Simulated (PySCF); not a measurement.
# PrF2+: ligand-field states

Aim: compute the ligand-field states of PrF2+.

Programs: PySCF 2.14.0, with routines of our own; each step states its level. All values are computed. Atoms count from 0.

## 1. The starting structure

3 atoms, charge 1, states of the metal's open shell are computed; geometry from: model geometry, bond lengths from ionic radii.

## 2. Ligand-field states: state-averaged CASSCF

The job: settings as JSON, then the geometry in Å.

```
{"job": {"kind": "lf", "basis": {"metal": "x2c-TZVPall", "ligand": "x2c-SVPall"}, "nevpt": true}, "charge": 1, "metal": "Pr", "open_shell": "f2"}
Pr     0.000000     0.000000     0.000000
F      0.000000     0.000000     2.050000
F      0.000000     0.000000    -2.050000
```

Level: state-averaged CASSCF of the metal f shell, SC-NEVPT2 on the averaged canonical orbitals, state-interaction spin-orbit coupling.

The run is started by

```bash
OMP_NUM_THREADS=1 python lf_run.py task.json out
```

This one command runs all jobs of the session in turn.

Standard output:

```text
basis functions 132, electrons 76, active (2e, 7o)
stage 1: DIIS on the effective Fock matrix, level shift 0.30
cycle   1  E = -9431.7730176151  dE = -9.432e+03  max|g| = 1.318e+00
cycle   2  E = -9432.2132698745  dE = -4.403e-01  max|g| = 4.930e-01
cycle   3  E = -9432.1229420826  dE =  9.033e-02  max|g| = 7.558e-01
cycle   4  E = -9432.1390945893  dE = -1.615e-02  max|g| = 7.299e-01
cycle   5  E = -9432.0942366039  dE =  4.486e-02  max|g| = 8.685e-01
cycle   6  E = -9432.1598098748  dE = -6.557e-02  max|g| = 7.633e-01
cycle   7  E = -9432.2677151097  dE = -1.079e-01  max|g| = 1.467e-01
cycle   8  E = -9432.2694612523  dE = -1.746e-03  max|g| = 1.374e-01
cycle   9  E = -9432.2696497704  dE = -1.885e-04  max|g| = 1.401e-01
cycle  10  E = -9432.2809779558  dE = -1.133e-02  max|g| = 5.629e-02
cycle  11  E = -9432.2829505087  dE = -1.973e-03  max|g| = 9.321e-03
cycle  12  E = -9432.2829714591  dE = -2.095e-05  max|g| = 2.019e-02
cycle  13  E = -9432.2828570122  dE =  1.144e-04  max|g| = 3.030e-02
cycle  14  E = -9432.2829302920  dE = -7.328e-05  max|g| = 2.586e-02
cycle  15  E = -9432.2828782033  dE =  5.209e-05  max|g| = 2.795e-02
cycle  16  E = -9432.2827954883  dE =  8.271e-05  max|g| = 3.130e-02
cycle  17  E = -9432.2825664332  dE =  2.291e-04  max|g| = 4.030e-02
cycle  18  E = -9432.2822970674  dE =  2.694e-04  max|g| = 4.954e-02
cycle  19  E = -9432.2819696374  dE =  3.274e-04  max|g| = 5.931e-02
cycle  20  E = -9432.2815856729  dE =  3.840e-04  max|g| = 7.002e-02
stage 2: quasi-Newton rotations from the point of smallest gradient
cycle  22  E = -9432.2830791772  dE = -1.287e-04  max|g| = 6.640e-03
cycle  23  E = -9432.2831072247  dE = -2.805e-05  max|g| = 1.951e-03
cycle  24  E = -9432.2831090926  dE = -1.868e-06  max|g| = 5.896e-04
cycle  25  E = -9432.2831093700  dE = -2.774e-07  max|g| = 2.106e-04
cycle  26  E = -9432.2831094004  dE = -3.043e-08  max|g| = 4.752e-05
cycle  27  E = -9432.2831094024  dE = -1.972e-09  max|g| = 1.161e-05
cycle  28  E = -9432.2831094025  dE = -9.823e-11  max|g| = 2.037e-06
converged average energy = -9432.2831094025

 mult deg   label        CASSCF/cm-1   NEVPT2/cm-1
   3   2   3Hg                 0.0           0.0
   3   2   3Gammag          2041.8        2402.0
   3   1   3Sigmag-         2514.3        2677.8
   3   2   3Pig             2874.9        3104.7
   3   2   3Deltag          3902.3        4388.6
   3   2   3Phig            4244.1        4929.7
   1   2   1Gammag          7929.5        8086.8
   3   1   3Sigmag-         8391.1        8210.3
   3   2   3Pig             9229.9        9092.4
   1   1   1Sigmag+         9228.4        9181.2
   3   2   3Phig            9169.1        9190.3
   1   2   1Pig             9234.1        9317.4
   1   2   1Deltag          9439.9        9789.3
   3   2   3Deltag         10138.0       10220.9
   1   2   1Phig           10771.8       11512.9
   1   2   1Pig            22514.6       20301.4
   1   2   1Ig             23851.8       21319.3
   1   1   1Sigmag+        23566.6       21401.1
   1   2   1Hg             24892.0       22483.9
   1   2   1Deltag         24888.2       23149.9
   3   1   3Sigmag-        27363.7       23614.4
   1   2   1Gammag         26424.6       24227.2
   1   2   1Phig           28370.1       26470.7
   1   2   1Deltag         30422.3       28858.7
   3   2   3Pig            32263.1       29298.9
   1   2   1Pig            32242.1       31006.2
   1   1   1Sigmag+        33253.3       32185.1
   1   1   1Sigmag+        64278.5       56754.2

spin-orbit levels / cm-1
      0.00  x2  3Hg 0.94 3Gammag 0.04
   2147.05  x2  3Hg 0.96 3Gammag 0.04
   2634.17  x2  3Gammag 0.90 3Phig 0.08
   2700.44  x1  3Sigmag- 0.51 3Pig 0.46
   3120.28  x2  3Pig 0.49 3Sigmag- 0.32 3Deltag 0.16
   4137.91  x2  3Deltag 0.41 3Pig 0.29 3Phig 0.27
   4254.82  x2  3Hg 1.00
   4531.46  x2  3Gammag 0.87 3Phig 0.08 3Hg 0.05
   5054.20  x1  3Pig 1.00
   5424.21  x2  3Sigmag- 0.53 3Deltag 0.42 3Pig 0.04
   5846.08  x2  3Pig 0.51 3Phig 0.47
   6309.53  x2  3Deltag 0.50 3Phig 0.43 3Gammag 0.07
   6460.59  x2  3Gammag 0.96 3Hg 0.04
   6951.63  x1  3Pig 0.54 3Sigmag- 0.43
   7423.49  x2  3Deltag 0.42 3Pig 0.41 3Sigmag- 0.15
   8045.38  x2  3Deltag 0.51 3Phig 0.23 3Pig 0.19
   8616.40  x2  3Deltag 0.48 3Phig 0.46
   8705.75  x2  3Phig 0.86 3Gammag 0.09 1Gammag 0.04
   9059.29  x1  3Sigmag- 0.57 3Pig 0.41
   9451.59  x2  3Sigmag- 0.53 3Pig 0.32 3Deltag 0.11
   9918.81  x2  1Gammag 0.73 3Phig 0.21 3Phig 0.05
  10015.59  x2  3Phig 0.81 3Deltag 0.08 3Pig 0.05
  10784.91  x1  1Sigmag+ 0.55 3Pig 0.24 3Sigmag- 0.16
  10803.42  x2  1Pig 0.31 3Pig 0.30 3Sigmag- 0.23
  11002.44  x2  3Pig 0.64 1Deltag 0.21 3Phig 0.07
  11034.31  x1  3Pig 1.00
  11299.44  x2  3Phig 0.91 1Phig 0.06
  11541.72  x2  3Deltag 0.57 1Pig 0.28 3Sigmag- 0.11
  11942.50  x2  3Deltag 0.50 1Deltag 0.39 3Phig 0.06
  12387.13  x2  3Deltag 0.62 1Phig 0.35
```

Wall time 21 s (1 thread of Arm Neoverse V2, shared host); peak memory 0.33 GiB.

From this job:

| quantity | value |
| --- | --- |
| spin-orbit constant ζ | 797 cm⁻¹ |

Powder susceptibility:

| T (K) | χT (cm³ K/mol) | μ(eff) |
| --- | --- | --- |
| 2 | 1.173 | 3.06 |
| 5 | 1.174 | 3.06 |
| 10 | 1.176 | 3.07 |
| 20 | 1.180 | 3.07 |
| 30 | 1.184 | 3.08 |
| 50 | 1.192 | 3.09 |
| 75 | 1.203 | 3.10 |
| 100 | 1.213 | 3.12 |
| 150 | 1.234 | 3.14 |
| 200 | 1.254 | 3.17 |
| 250 | 1.275 | 3.19 |
| 300 | 1.295 | 3.22 |

Orbitals, density, ELF and potential are computed afterwards from the orbital file.

The spin density lies nearest to Pr0 100 %.

## 3. Ligand-field states: state-averaged CASSCF (bond angle at 170°)

The job: settings as JSON, then the geometry in Å.

```
{"job": {"kind": "lf", "basis": {"metal": "x2c-TZVPall", "ligand": "x2c-SVPall"}, "nevpt": true, "reuse": true}, "charge": 1, "metal": "Pr", "open_shell": "f2"}
Pr     0.000000     0.000000     0.000000
F      0.178669     0.000000     2.042199
F      0.178669     0.000000    -2.042199
```

Method: state-averaged CASSCF of the metal f shell, SC-NEVPT2 on the averaged canonical orbitals, state-interaction spin-orbit coupling.

Standard output:

```text
basis functions 132, electrons 76, active (2e, 7o)
start from the orbitals of the previous structure
stage 1: DIIS on the effective Fock matrix, level shift 0.30
cycle   1  E = -9431.6130773610  dE = -9.432e+03  max|g| = 2.399e+01
cycle   2  E = -9432.2357902827  dE = -6.227e-01  max|g| = 3.074e-01
cycle   3  E = -9432.2740720396  dE = -3.828e-02  max|g| = 8.063e-02
cycle   4  E = -9432.2720025806  dE =  2.069e-03  max|g| = 1.267e-01
cycle   5  E = -9432.2777640728  dE = -5.761e-03  max|g| = 9.560e-02
cycle   6  E = -9432.2830200947  dE = -5.256e-03  max|g| = 3.969e-02
cycle   7  E = -9432.2837439192  dE = -7.238e-04  max|g| = 2.154e-02
cycle   8  E = -9432.2839205702  dE = -1.767e-04  max|g| = 2.290e-02
cycle   9  E = -9432.2839574060  dE = -3.684e-05  max|g| = 2.385e-02
cycle  10  E = -9432.2840057536  dE = -4.835e-05  max|g| = 2.263e-02
cycle  11  E = -9432.2840451071  dE = -3.935e-05  max|g| = 2.080e-02
cycle  12  E = -9432.2840805863  dE = -3.548e-05  max|g| = 1.927e-02
cycle  13  E = -9432.2840977328  dE = -1.715e-05  max|g| = 1.936e-02
cycle  14  E = -9432.2841106147  dE = -1.288e-05  max|g| = 1.888e-02
cycle  15  E = -9432.2841564709  dE = -4.586e-05  max|g| = 1.675e-02
cycle  16  E = -9432.2841940760  dE = -3.761e-05  max|g| = 1.249e-02
cycle  17  E = -9432.2842095365  dE = -1.546e-05  max|g| = 1.250e-02
cycle  18  E = -9432.2842185937  dE = -9.057e-06  max|g| = 1.208e-02
cycle  19  E = -9432.2842090064  dE =  9.587e-06  max|g| = 1.315e-02
cycle  20  E = -9432.2841969271  dE =  1.208e-05  max|g| = 1.455e-02
cycle  21  E = -9432.2841725908  dE =  2.434e-05  max|g| = 1.713e-02
cycle  22  E = -9432.2841409216  dE =  3.167e-05  max|g| = 2.015e-02
cycle  23  E = -9432.2840951778  dE =  4.574e-05  max|g| = 2.372e-02
cycle  24  E = -9432.2840337676  dE =  6.141e-05  max|g| = 2.774e-02
cycle  25  E = -9432.2839447545  dE =  8.901e-05  max|g| = 3.125e-02
cycle  26  E = -9432.2838455750  dE =  9.918e-05  max|g| = 3.613e-02
stage 2: quasi-Newton rotations from the point of smallest gradient
cycle  28  E = -9432.2842875829  dE = -6.899e-05  max|g| = 2.271e-03
cycle  29  E = -9432.2842962534  dE = -8.670e-06  max|g| = 1.417e-03
cycle  30  E = -9432.2842977577  dE = -1.504e-06  max|g| = 3.371e-04
cycle  31  E = -9432.2842978378  dE = -8.010e-08  max|g| = 1.177e-04
cycle  32  E = -9432.2842978509  dE = -1.306e-08  max|g| = 4.465e-05
cycle  33  E = -9432.2842978522  dE = -1.311e-09  max|g| = 8.712e-06
converged average energy = -9432.2842978522

 mult deg   label        CASSCF/cm-1   NEVPT2/cm-1
   3   1   3B1                 0.0           0.0
   3   1   3A2                 0.0           0.0
   3   1   3B2              2006.6        2354.2
   3   1   3A1              2006.6        2354.2
   3   1   3B2              2500.0        2662.7
   3   1   3A2              2840.1        3068.2
   3   1   3B1              2853.6        3080.6
   3   1   3B2              3824.3        4300.9
   3   1   3A1              3824.3        4300.9
   3   1   3B1              4132.0        4799.8
   3   1   3A2              4132.0        4799.8
   1   1   1B2              7914.9        8065.2
   1   1   1A1              7914.9        8065.2
   3   1   3B2              8346.4        8145.4
   3   1   3A2              9132.2        8983.2
   3   1   3B1              9145.8        8990.0
   3   1   3A2              9079.0        9055.5
   3   1   3B1              9079.5        9058.3
   1   1   1A1              9189.8        9146.8
   1   1   1B1              9200.8        9278.1
   1   1   1A2              9196.3        9279.2
   1   1   1B2              9399.8        9733.7
   1   1   1A1              9400.0        9733.7
   3   1   3B2              9996.7       10039.1
   3   1   3A1              9996.7       10039.1
   1   1   1B1             10640.0       11346.3
   1   1   1A2             10640.0       11346.3
   1   1   1A2             22474.2       20248.8
   1   1   1B1             22494.4       20271.6
   1   1   1A1             23494.5       21317.8
   1   1   1B2             23851.3       21318.4
   1   1   1A1             23851.3       21318.4
   1   1   1B1             24891.7       22482.9
   1   1   1A2             24891.7       22482.9
   1   1   1B2             24786.3       23019.0
   1   1   1A1             24786.4       23019.1
   3   1   3B2             27355.1       23601.4
   1   1   1B2             26406.5       24202.6
   1   1   1A1             26406.5       24202.6
   1   1   1B1             28305.9       26387.8
   1   1   1A2             28305.9       26387.8
   1   1   1A1             30291.5       28694.0
   1   1   1B2             30291.6       28694.1
   3   1   3A2             32114.6       29108.4
   3   1   3B1             32137.9       29137.2
   1   1   1A2             32012.1       30724.9
   1   1   1B1             32064.5       30780.9
   1   1   1A1             32988.2       31863.9
   1   1   1A1             64171.3       56611.4

spin-orbit levels / cm-1
      0.00  x2  3A2 0.47 3B1 0.47
   2147.88  x2  3B1 0.48 3A2 0.48
   2579.64  x2  3B2 0.45 3A1 0.45 3B1 0.04
   2677.89  x1  3B2 0.51 3A2 0.23 3B1 0.23
   3080.40  x1  3A2 0.49 3B2 0.31 3B2 0.08
   3090.62  x1  3B1 0.49 3B2 0.31 3A1 0.08
   4051.42  x1  3A1 0.41 3A2 0.15 3A2 0.15
   4051.47  x1  3B2 0.41 3B1 0.15 3B1 0.14
   4257.97  x2  3B1 0.50 3A2 0.50
   4482.93  x2  3A1 0.43 3B2 0.43 3A2 0.04
   5026.81  x1  3B1 0.51 3A2 0.49
   5376.30  x1  3B2 0.53 3A1 0.21 3B2 0.21
   5384.56  x1  3B2 0.53 3B2 0.22 3A1 0.21
   5774.14  x1  3A2 0.27 3B1 0.25 3B1 0.24
   5774.17  x1  3A2 0.26 3B1 0.26 3A2 0.24
   6200.41  x2  3A1 0.24 3B2 0.24 3B1 0.22
   6419.16  x2  3B2 0.47 3A1 0.47
   6936.30  x1  3B2 0.44 3B1 0.27 3A2 0.26
   7375.55  x1  3A2 0.42 3A1 0.21 3B2 0.19
   7385.04  x1  3B1 0.42 3B2 0.21 3A1 0.19
   7981.12  x1  3B2 0.51 3B1 0.12 3A2 0.10
   7981.18  x1  3A1 0.51 3A2 0.12 3B1 0.10
   8528.43  x1  3A2 0.45 3B2 0.25 3A1 0.24
   8528.48  x1  3B1 0.45 3A1 0.25 3B2 0.24
   8598.09  x2  3B1 0.44 3A2 0.44 3B2 0.05
   8982.84  x1  3B2 0.56 3B1 0.20 3A2 0.20
   9366.67  x1  3B2 0.51 3B1 0.32 3A1 0.06
   9369.12  x1  3B2 0.51 3A2 0.32 3B2 0.06
   9859.64  x1  1A1 0.60 3A2 0.29 3A2 0.03
   9860.63  x1  1B2 0.72 3B1 0.15 3A2 0.06
```

It took 16 s on 1 thread of Arm Neoverse V2, shared host; peak memory 0.34 GiB.

Warnings kept with the result: spin Hamiltonian not valid, low-lying orbital states.

From this job:

| quantity | value |
| --- | --- |
| spin-orbit constant ζ | 796 cm⁻¹ |

Powder susceptibility:

| T (K) | χT (cm³ K/mol) | μ(eff) |
| --- | --- | --- |
| 2 | 1.173 | 3.06 |
| 20 | 1.181 | 3.07 |
| 100 | 1.214 | 3.12 |
| 300 | 1.297 | 3.22 |

## 4. Ligand-field states: state-averaged CASSCF (bond angle at 160°)

The job: settings as JSON, then the geometry in Å.

```
{"job": {"kind": "lf", "basis": {"metal": "x2c-TZVPall", "ligand": "x2c-SVPall"}, "nevpt": true, "reuse": true}, "charge": 1, "metal": "Pr", "open_shell": "f2"}
Pr     0.000000     0.000000     0.000000
F      0.355979     0.000000     2.018856
F      0.355979     0.000000    -2.018856
```

Level: state-averaged CASSCF of the metal f shell, SC-NEVPT2 on the averaged canonical orbitals, state-interaction spin-orbit coupling.

Standard output:

```text
basis functions 132, electrons 76, active (2e, 7o)
start from the orbitals of the previous structure
stage 1: DIIS on the effective Fock matrix, level shift 0.30
cycle   1  E = -9431.6188483043  dE = -9.432e+03  max|g| = 2.618e+01
cycle   2  E = -9432.2396614339  dE = -6.208e-01  max|g| = 3.147e-01
cycle   3  E = -9432.2770525059  dE = -3.739e-02  max|g| = 9.011e-02
cycle   4  E = -9432.2746268733  dE =  2.426e-03  max|g| = 1.420e-01
cycle   5  E = -9432.2804037556  dE = -5.777e-03  max|g| = 1.132e-01
cycle   6  E = -9432.2860640747  dE = -5.660e-03  max|g| = 4.660e-02
cycle   7  E = -9432.2868183078  dE = -7.542e-04  max|g| = 3.343e-02
cycle   8  E = -9432.2869769221  dE = -1.586e-04  max|g| = 3.248e-02
cycle   9  E = -9432.2870025286  dE = -2.561e-05  max|g| = 3.334e-02
cycle  10  E = -9432.2870472399  dE = -4.471e-05  max|g| = 3.235e-02
cycle  11  E = -9432.2870922092  dE = -4.497e-05  max|g| = 3.038e-02
cycle  12  E = -9432.2871357097  dE = -4.350e-05  max|g| = 2.887e-02
cycle  13  E = -9432.2871533107  dE = -1.760e-05  max|g| = 2.966e-02
cycle  14  E = -9432.2871605915  dE = -7.281e-06  max|g| = 3.058e-02
cycle  15  E = -9432.2872331262  dE = -7.253e-05  max|g| = 2.786e-02
cycle  16  E = -9432.2873278419  dE = -9.472e-05  max|g| = 2.373e-02
cycle  17  E = -9432.2873860990  dE = -5.826e-05  max|g| = 1.878e-02
cycle  18  E = -9432.2873992891  dE = -1.319e-05  max|g| = 1.849e-02
cycle  19  E = -9432.2873793293  dE =  1.996e-05  max|g| = 2.009e-02
cycle  20  E = -9432.2873342090  dE =  4.512e-05  max|g| = 2.324e-02
cycle  21  E = -9432.2872825549  dE =  5.165e-05  max|g| = 2.638e-02
cycle  22  E = -9432.2872012789  dE =  8.128e-05  max|g| = 3.044e-02
cycle  23  E = -9432.2870918054  dE =  1.095e-04  max|g| = 3.452e-02
cycle  24  E = -9432.2869244107  dE =  1.674e-04  max|g| = 3.954e-02
cycle  25  E = -9432.2866533401  dE =  2.711e-04  max|g| = 4.750e-02
cycle  26  E = -9432.2863805202  dE =  2.728e-04  max|g| = 5.142e-02
stage 2: quasi-Newton rotations from the point of smallest gradient
cycle  28  E = -9432.2875094021  dE = -1.101e-04  max|g| = 3.410e-03
cycle  29  E = -9432.2875247532  dE = -1.535e-05  max|g| = 1.776e-03
cycle  30  E = -9432.2875273107  dE = -2.557e-06  max|g| = 5.292e-04
cycle  31  E = -9432.2875274839  dE = -1.733e-07  max|g| = 1.803e-04
cycle  32  E = -9432.2875275078  dE = -2.387e-08  max|g| = 5.398e-05
cycle  33  E = -9432.2875275100  dE = -2.236e-09  max|g| = 1.100e-05
cycle  34  E = -9432.2875275102  dE = -1.164e-10  max|g| = 2.411e-06
converged average energy = -9432.2875275102

 mult deg   label        CASSCF/cm-1   NEVPT2/cm-1
   3   1   3B1                 0.0           0.0
   3   1   3A2                 0.0           0.0
   3   1   3B2              1901.5        2215.1
   3   1   3A1              1901.5        2215.1
   3   1   3B2              2455.7        2616.7
   3   1   3A2              2736.1        2960.8
   3   1   3B1              2785.8        3006.5
   3   1   3B2              3602.6        4052.6
   3   1   3A1              3603.0        4052.8
   3   1   3A2              3815.4        4431.5
   3   1   3B1              3815.7        4431.6
   3   1   3B2              8218.2        7961.3
   1   1   1B2              7869.0        8000.6
   1   1   1A1              7869.0        8000.6
   3   1   3A2              8808.9        8645.4
   3   1   3B1              8825.8        8684.9
   3   1   3B1              8926.6        8734.0
   3   1   3A2              8890.6        8737.0
   1   1   1A1              9077.2        9046.9
   1   1   1B1              9102.9        9164.8
   1   1   1A2              9087.1        9169.1
   3   1   3B2              9616.5        9554.7
   3   1   3A1              9617.3        9555.2
   1   1   1A1              9287.4        9576.8
   1   1   1B2              9285.7        9577.0
   1   1   1B1             10277.0       10892.3
   1   1   1A2             10277.0       10892.3
   1   1   1A2             22358.5       20101.5
   1   1   1B1             22433.8       20186.6
   1   1   1A1             23284.0       21077.0
   1   1   1B2             23850.1       21316.2
   1   1   1A1             23850.1       21316.2
   1   1   1B1             24890.0       22479.3
   1   1   1A2             24890.0       22479.3
   1   1   1B2             24500.0       22657.2
   1   1   1A1             24501.4       22658.2
   3   1   3B2             27329.8       23564.2
   1   1   1B2             26353.9       24132.1
   1   1   1A1             26353.9       24132.1
   1   1   1A2             28127.0       26159.4
   1   1   1B1             28127.0       26159.5
   1   1   1A1             29930.4       28244.5
   1   1   1B2             29932.6       28247.0
   3   1   3A2             31708.4       28593.4
   3   1   3B1             31799.2       28704.5
   1   1   1A2             31383.0       29962.3
   1   1   1B1             31579.3       30171.8
   1   1   1A1             32275.2       31002.7
   1   1   1A1             63881.8       56231.6

spin-orbit levels / cm-1
      0.00  x2  3B1 0.47 3A2 0.47
   2150.12  x2  3A2 0.48 3B1 0.48
   2419.38  x1  3A1 0.44 3B2 0.44 3A2 0.09
   2419.53  x1  3B2 0.44 3A1 0.44 3B1 0.09
   2610.85  x1  3B2 0.50 3A2 0.24 3B1 0.23
   2966.87  x1  3A2 0.49 3B2 0.30 3B2 0.09
   3003.28  x1  3B1 0.48 3B2 0.29 3A1 0.10
   3791.91  x1  3A1 0.40 3A2 0.17 3B1 0.15
   3792.11  x1  3B2 0.40 3B1 0.17 3A2 0.15
   4266.86  x2  3B1 0.50 3A2 0.50
   4347.88  x1  3A1 0.83 3B1 0.08 3A2 0.04
   4347.96  x1  3B2 0.83 3A2 0.08 3B1 0.04
   4947.04  x1  3B1 0.55 3A2 0.45
   5237.84  x1  3B2 0.54 3A1 0.23 3B2 0.21
   5266.55  x1  3B2 0.52 3B2 0.23 3A1 0.22
   5572.42  x1  3A2 0.28 3B1 0.26 3A2 0.24
   5572.52  x1  3A2 0.30 3B1 0.24 3B1 0.23
   5886.35  x1  3B1 0.43 3A1 0.23 3B2 0.22
   5886.48  x1  3A2 0.43 3B2 0.23 3A1 0.22
   6303.46  x2  3A1 0.46 3B2 0.46
   6892.25  x1  3B2 0.44 3B1 0.28 3A2 0.25
   7243.66  x1  3A2 0.43 3A1 0.21 3B2 0.18
   7278.33  x1  3B1 0.43 3B2 0.22 3B2 0.17
   7792.74  x1  3B2 0.50 3B1 0.14 3B1 0.12
   7795.31  x1  3A1 0.50 3A2 0.14 3A2 0.11
   8277.68  x1  3A2 0.43 3B2 0.28 3A1 0.23
   8277.84  x1  3B1 0.43 3A1 0.28 3B2 0.23
   8287.23  x1  3A2 0.48 3B1 0.40 3B2 0.10
   8287.27  x1  3B1 0.48 3A2 0.40 3A1 0.10
   8770.36  x1  3B2 0.55 3B1 0.17 3A2 0.11
```

It took 16 s on 1 thread of Arm Neoverse V2, shared host; peak memory 0.34 GiB.

Warnings kept with the result: spin Hamiltonian not valid, low-lying orbital states.

Key values:

| quantity | value |
| --- | --- |
| spin-orbit constant ζ | 796 cm⁻¹ |

Powder susceptibility:

| T (K) | χT (cm³ K/mol) | μ(eff) |
| --- | --- | --- |
| 2 | 1.175 | 3.06 |
| 20 | 1.182 | 3.08 |
| 100 | 1.216 | 3.12 |
| 300 | 1.301 | 3.23 |

(Part 1 of 2 ends here.)
